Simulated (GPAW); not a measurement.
The system is CsSi2.

```xyz
3
Lattice="6.3716 0.0000 0.0000 -3.1858 5.5179 0.0000 0.0000 0.0000 4.4787" Properties=species:S:1:pos:R:3 pbc="T T T"
Cs    0.0000    0.0000    0.0000
Si    3.1858    1.8393    1.1214
Si    3.1858    1.8393    3.3572
```

The cell was built by a generator and needn't be a form met in nature.

| Quantity | Value |
| --- | --- |
| Program | GPAW 26.7.0 |
| Task | relaxation of cell and atoms |
| Functional | PBEsol |
| Potentials or basis | PAW data sets generated in the run's folder for this functional |
| Cutoff | 600 eV |
| Basis | pw |
| k mesh | 5 × 5 × 6 |
| Occupations | fermi-dirac, width 0.05 eV |
| Spin | no spin polarisation |

At the start: pressure -1.0 GPa; volume 52.49 Å³/atom.

Problem. Where does the relaxation end?

Solution. Over 13 steps the energy falls by 22.9 meV/atom and the volume is 48.97 Å³/atom (-6.7 %); space group P-6m2 (No. 187, to 0.05 Å).

The path:
| step | energy change (eV) | largest force (eV/Å) | pressure (GPa) | volume (Å³) |
| --- | --- | --- | --- | --- |
| 1 | 0.0000 | 0.1364 | -1.04 | 157.46 |
| 2 | -0.0108 | 0.0515 | -1.04 | 156.69 |
| 3 | 0.1172 | 1.8781 | 2.62 | 142.55 |
| 4 | -0.0511 | 0.2304 | -0.70 | 153.13 |
| 5 | -0.0622 | 0.2681 | -0.36 | 151.33 |
| 6 | -0.0658 | 0.1673 | -0.07 | 149.92 |
| 7 | -0.0666 | 0.0779 | -0.07 | 149.78 |
| 8 | -0.0673 | 0.0619 | -0.10 | 149.55 |
| 9 | -0.0675 | 0.0841 | -0.10 | 149.35 |
| 10 | -0.0683 | 0.1223 | -0.08 | 148.17 |
| 11 | -0.0687 | 0.0841 | -0.04 | 147.30 |
| 12 | -0.0688 | 0.0210 | 0.00 | 146.89 |
| 13 | -0.0688 | 0.0014 | 0.00 | 146.92 |

Final structure:
```
Cs Si
1.0
     6.24793    0.00000    0.00000
    -3.12397    5.41087    0.00000
     0.00000    0.00000    4.34585
Cs Si
1 2
Direct
  0.00000 0.00000 0.00000
  0.66667 0.33333 0.25010
  0.66667 0.33333 0.74990
```

Caveat: the real-space grid changes only in steps as the cell moves.

Timing: the PBEsol cell relaxation behind this (3 atoms in its input) took 6.1 min (wall time) on one thread of Arm Neoverse V1. The host was shared with other jobs.
